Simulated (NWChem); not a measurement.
System: C3H4F2; SMILES FC(F)=CC

```xyz
9

C      0.0148     2.0134     0.0000
C     -0.6821     0.6870     0.0000
C     -0.0524    -0.4952     0.0000
F      1.2693    -0.6553     0.0000
F     -0.6568    -1.6782     0.0000
H     -0.2636     2.6162    -0.8906
H      1.1150     1.8952     0.0000
H     -0.2636     2.6162     0.8906
H     -1.7814     0.6430     0.0000
```
Atoms are numbered in this order, from 1.

All runs: NWChem. Pople sets run with spherical d functions. Coordinates come from a PBE-D3(BJ)/def2-SVP optimisation.

Task: Order these by “dipole (D)”, lowest first: B3LYP/6-31G*; Hartree-Fock/6-31G*; B97-D/6-31G*; RPBE/6-31G*.

Result: RPBE/6-31G* (1.10), B97-D/6-31G* (1.24), B3LYP/6-31G* (1.36), Hartree-Fock/6-31G* (1.73)
